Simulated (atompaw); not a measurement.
**A PAW (atompaw) potential for Eu, from input to tests**

Do these settings give a usable potential? It is generated, then checked for scattering, ghosts and hardness.

Program: atompaw 4.2.0.5. Reference atom: PBE, scalar-relativistic, spherical and spin-unpolarised. All values are calculated.

**1. The atom and the settings**

The settings as typed:

```json
{"element": "europium (Eu, Z = 63)", "type": "PAW", "frozen core": "[Kr] 4d10", "valence charge": "17", "reference configuration": "4f7 5s2 5p6 5d0 6s2 6p0", "partial waves": "5s (bound): rc 1.85 bohr; 6s (bound): rc 2.10 bohr; 5p (bound): rc 2.95 bohr; 6p (bound, empty): rc 3.00 bohr; 5d (bound, empty): rc 3.00 bohr; 5d channel at 1.55 Ry: rc 3.00 bohr; 4f (bound): rc 1.35 bohr; 4f channel at 3 Ry: rc 1.35 bohr", "local potential": "bessel scheme, radius 2.80 bohr", "core correction": "smooth core density matched at 1.60 bohr", "augmentation charge": "besselshape compensation charge, radius 2.35 bohr; PAW radius 3.00 bohr; waves and projectors: custom rrkj gramschmidtortho"}
```

**2. Generation**

Input file Eu.input:

```
Eu 63
GGA-PBE scalarrelativistic loggrid 2001 logderivrange -5 5 251
6 6 5 4 0 0
6 1 0
5 2 0
4 3 7
0 0 0
c
c
c
c
v
v
c
c
c
v
v
c
c
v
v
3
3.00 2.35 2.80 1.60
n
n
y
1.55
n
y
3
n
custom rrkj gramschmidtortho besselshape
bessel
1.85
2.10
2.95
3.00
3.00
3.00
1.35
1.35
PWSCFOUT
UPFDX 0.0125d0 UPFXMIN -7.d0 UPFZMESH 63.d0
END
```

The run is started by

```sh
atompaw < Eu.input > Eu.log
```

The output, the file Eu (summary file):

```text
 Completed calculations for Eu (AE)

 Exchange-correlation type: GGA, Perdew-Burke-Ernzerhof

 Radial integration grid is logarithmic 
 r0 =   1.0731559E-04 h =   6.7608823E-03   n =      2001 rmax =   8.0000000E+01

 Scalar relativistic calculation

 AEatom converged in  80 iterations
   nz     =  63.00
   delta  =       1.096533283521E-14

 All Electron Orbital energies:         
  n  l      occupancy      energy
  1  0      2.0000000E+00 -3.5552369E+03
  2  0      2.0000000E+00 -5.8381155E+02
  3  0      2.0000000E+00 -1.2847026E+02
  4  0      2.0000000E+00 -2.5504126E+01
  5  0      2.0000000E+00 -3.2829143E+00
  6  0      2.0000000E+00 -2.6631596E-01
  2  1      6.0000000E+00 -5.2011919E+02
  3  1      6.0000000E+00 -1.0865212E+02
  4  1      6.0000000E+00 -1.8986348E+01
  5  1      6.0000000E+00 -1.7474244E+00
  6  1      0.0000000E+00 -8.7942254E-02
  3  2      1.0000000E+01 -8.2172163E+01
  4  2      1.0000000E+01 -9.9096481E+00
  5  2      0.0000000E+00 -1.1449601E-01
  4  3      7.0000000E+00 -1.9978215E-01

 Total energy
   Total                    :   -21688.12667885479095

 ---
 Completed calculations for Eu (SC)

 Exchange-correlation type: GGA, Perdew-Burke-Ernzerhof

 Radial integration grid is logarithmic 
 r0 =   1.0731559E-04 h =   6.7608823E-03   n =      2001 rmax =   8.0000000E+01

 Scalar relativistic calculation

 SCatom converged in   4 iterations
   nz     =  63.00
   delta  =       8.052536701512E-15

 Valence Electron Orbital energies:         
  n  l      occupancy      energy
   5  0      2.0000000E+00 -3.2829143E+00
   6  0      2.0000000E+00 -2.6631596E-01
   5  1      6.0000000E+00 -1.7474244E+00
   6  1      0.0000000E+00 -8.7942257E-02
   5  2      0.0000000E+00 -1.1449601E-01
   4  3      7.0000000E+00 -1.9978215E-01

 Total energy
   Total                    :   -21688.12667885708288
   Valence                  :     -641.96920147841911

 PAW parameters: 
       lmax =            3
         rc =    3.0130849334651644     
        irc =         1516
   rc_shape =    2.3621279143784335     
    rc_vloc =    2.8161005225189091     
    rc_core =    1.6066820602885630     
   Vloc: truncated form - Vps(r)=A.sin(qr)/r for r<rc
   Projector type: RRKJ pseudization + Gram-Schmidt ortho.
   Bessel compensation charge shape zeroed at   2.3621E+00

 Number of basis functions     8
 No.   n  nodes  l      Energy         Cp coeff         Occ
  1    5    4    0   -0.3282914E+01  0.1000000E+01  0.2000000E+01
  2    6    5    0   -0.2663160E+00  0.3524285E+00  0.2000000E+01
  3    5    3    1   -0.1747424E+01  0.1000000E+01  0.6000000E+01
  4    6    4    1   -0.8794226E-01  0.6106525E+00  0.0000000E+00
  5    5    2    2   -0.1144960E+00  0.1000000E+01  0.0000000E+00
  6  999    3    2    0.1550000E+01  0.6218879E+00  0.0000000E+00
  7    4    0    3   -0.1997822E+00  0.1000000E+01  0.7000000E+01
  8  999    1    3    0.3000000E+01  0.6666159E+00  0.0000000E+00

 Eigenvalues of overlap operator (in the basis of projectors):
    1        5.16552307E-02
    2        1.67253254E-01
    3        1.93673903E-01
    4        2.41875485E-01
    5        2.80521822E+00
    6        5.99782686E+00
    7        6.37365682E+00
    8        1.08753030E+01

 Orbital leakage outside PAW augmentation regions
   orb  is_core?  %out_of_sphere
   1 0    T           0.00
   2 0    T          -0.00
   3 0    T          -0.00
   4 0    T           0.00
   5 0    F           0.42
   6 0    F          80.34
   2 1    T           0.00
   3 1    T           0.00
   4 1    T           0.00
   5 1    F           2.51
   6 1    F          94.95
   3 2    T           0.00
   4 2    T           0.00
   5 2    F          49.23
   4 3    F           1.46

 Summary of PAW energies
   Total valence energy     :   -641.96952508147228
   Smooth energy            :     87.64470425264510
   One center               :   -729.61422933411734
   Smooth kinetic           :     58.94617276603441
   Vloc energy              :     34.01343719374281
   Smooth exch-corr         :    -14.70351711362282
   One-center xc            :   -469.28659879863972
```

Wall time 72 s (1 thread, shared host).

All-electron and pseudo partial waves u(r) = r·R(r), from the program's wave files:

```
r (bohr)    5d AE   5d PS   4f AE   4f PS
   0.115   0.1340  0.0003  0.0974  0.0009
   0.231   0.0561  0.0027  0.4470  0.0140
   0.346  -0.1281  0.0090  0.7771  0.0618
   0.462  -0.2188  0.0209  0.9670  0.1638
   0.577  -0.2005  0.0392  1.0255  0.3149
   0.692  -0.1177  0.0647  1.0035  0.4870
   0.808  -0.0084  0.0975  0.9405  0.6374
   0.923   0.1022  0.1364  0.8623  0.7259
   1.038   0.2034  0.1808  0.7813  0.7410
   1.154   0.2913  0.2293  0.7031  0.6984
   1.269   0.3634  0.2793  0.6314  0.6316
   1.385   0.4215  0.3296  0.5658  0.5658
   1.500   0.4660  0.3774  0.5073  0.5073
   1.615   0.4992  0.4212  0.4551  0.4551
   1.731   0.5233  0.4598  0.4082  0.4082
   1.846   0.5393  0.4915  0.3670  0.3670
   1.962   0.5490  0.5161  0.3302  0.3302
   2.077   0.5536  0.5331  0.2979  0.2979
   2.192   0.5542  0.5432  0.2692  0.2692
   2.308   0.5517  0.5470  0.2436  0.2436
   2.423   0.5467  0.5457  0.2211  0.2211
   2.538   0.5400  0.5404  0.2011  0.2011
   2.654   0.5318  0.5325  0.1831  0.1831
   2.769   0.5227  0.5230  0.1673  0.1673
   2.885   0.5127  0.5128  0.1530  0.1530
   3.000   0.5024  0.5024  0.1403  0.1403
```

**3. Logarithmic derivatives**

Taken from the files of the generation run. The phase is arctan(r·u′/u) with u = r·R, unwrapped, with energies in Ry. A pole is an energy at which the radial function vanishes at the test radius. The pseudo phase is shifted by a multiple of π to meet the all-electron one at the reference energy. Levels narrower than the energy grid can be missing from the poles. The last column is the largest difference on the grid between −1 and +1 Ry.

```tsv
channel	radius (bohr)	reference (Ry)	poles AE	poles PS	window around the reference with phases within 0.05 rad (Ry)	largest difference near zero (rad)
s	3.01	-0.27	-3.24, 2.35	-3.24, 2.35	the whole range	0.000
p	3.01	-0.09	-1.60, 3.60	-1.60, 3.06	below 0.8	0.069
d	3.01	-0.11	0.65	0.65	below 2.7	0.001
f	3.01	-0.20	-0.16, 3.31	-0.16, 3.31	the whole range	0.017
```

Phases (rad) along the scan:

```
E (Ry)    p AE    p PS    d AE    d PS
 -5.00   1.410   1.409   1.420   1.419
 -4.52   1.400   1.399   1.412   1.411
 -4.04   1.387   1.385   1.402   1.401
 -3.56   1.369   1.368   1.390   1.389
 -3.08   1.344   1.342   1.375   1.375
 -2.60   1.297   1.296   1.356   1.355
 -2.12   1.135   1.132   1.329   1.328
 -1.64  -1.529  -1.529   1.288   1.287
 -1.16  -1.751  -1.752   1.214   1.214
 -0.68  -1.839  -1.839   1.027   1.027
 -0.20  -1.943  -1.943  -0.073  -0.074
  0.28  -2.142  -2.143  -1.377  -1.377
  0.76  -2.713  -2.742  -1.605  -1.606
  1.24  -3.862  -3.935  -1.721  -1.721
  1.72  -4.353  -4.403  -1.837  -1.837
  2.20  -4.529  -4.571  -2.043  -2.046
  2.68  -4.617  -4.661  -2.688  -2.725
  3.16  -4.673  -4.724  -3.961  -4.015
  3.64  -4.715  -4.779  -4.387  -4.415
  4.12  -4.751  -4.840  -4.535  -4.557
  4.60  -4.786  -4.925  -4.611  -4.631
```

**4. Cutoff and ghost test in a Bessel basis**

A separate test, outside the generator: the pseudo-atom's Hamiltonian at the reference potential is diagonalised in spherical Bessel functions j_l(qr) that vanish at 20 bohr, with q² up to the cutoff.

All-electron valence levels (Ry): 5s -3.2829, 6s -0.2663, 5p -1.7474, 6p -0.0879, 5d -0.1145, 4f -0.1998. The lowest levels of each channel (Ry) by cutoff; the last column sums, over occupied levels, occupation times the distance from the level at 400 Ry. A positive value at high cutoff is not a bound level.

```
cutoff (Ry)     s #1     s #2     p #1     p #2     d #1     f #1  Σ f·Δε (mRy)
          8  -3.2431  -0.2511  -1.7455  -0.0678  -0.1119   0.0921        2164.5
         15  -3.2816  -0.2644  -1.7473  -0.0875  -0.1144   0.0921        2049.8
         30  -3.2828  -0.2663  -1.7474  -0.0878  -0.1145   0.0916        2040.3
         45  -3.2829  -0.2663  -1.7474  -0.0879  -0.1145  -0.1151         593.2
         60  -3.2829  -0.2663  -1.7474  -0.0879  -0.1145  -0.1844         107.7
         80  -3.2829  -0.2663  -1.7474  -0.0879  -0.1145  -0.1985           9.4
         90  -3.2829  -0.2663  -1.7474  -0.0879  -0.1145  -0.1985           9.0
        140  -3.2829  -0.2663  -1.7474  -0.0879  -0.1145  -0.1996           1.1
        160  -3.2829  -0.2663  -1.7474  -0.0879  -0.1145  -0.1997           0.5
        200  -3.2829  -0.2663  -1.7474  -0.0879  -0.1145  -0.1998           0.2
        400  -3.2829  -0.2663  -1.7474  -0.0879  -0.1145  -0.1998           0.0
```

The sum stays within 10 mRy from 80 Ry and within 1 mRy from 160 Ry. The sum leaves out empty levels, which can need more. Ghost test: no level below the all-electron spectrum of its channel (s, p, d, f tested).

**5. Summary of results**

| quantity | value |
| --- | --- |
| cutoffs for 10 and 1 mRy, occupied levels | 80 Ry and 160 Ry |
| bound ghosts | none found |
| largest phase difference near zero energy, channels read | 0.069 rad |
| lowest eigenvalue of the overlap (Bessel basis) | 0.082 (p) |
| share of valence orbitals outside the PAW sphere | 5s 0 %, 6s 80 %, 5p 3 %, 6p 95 %, 5d 49 %, 4f 1 % |
| UPF file | written |

The potential is hard: the looser tolerance needs 80 Ry. The slowest occupied level is 4f: taken alone it needs 100 Ry to come within 1 mRy, against 18 Ry for 6s. The Bessel-basis test finds no level below the valence levels. Of the channels read, p scatters worst near zero energy, by up to 0.07 rad.
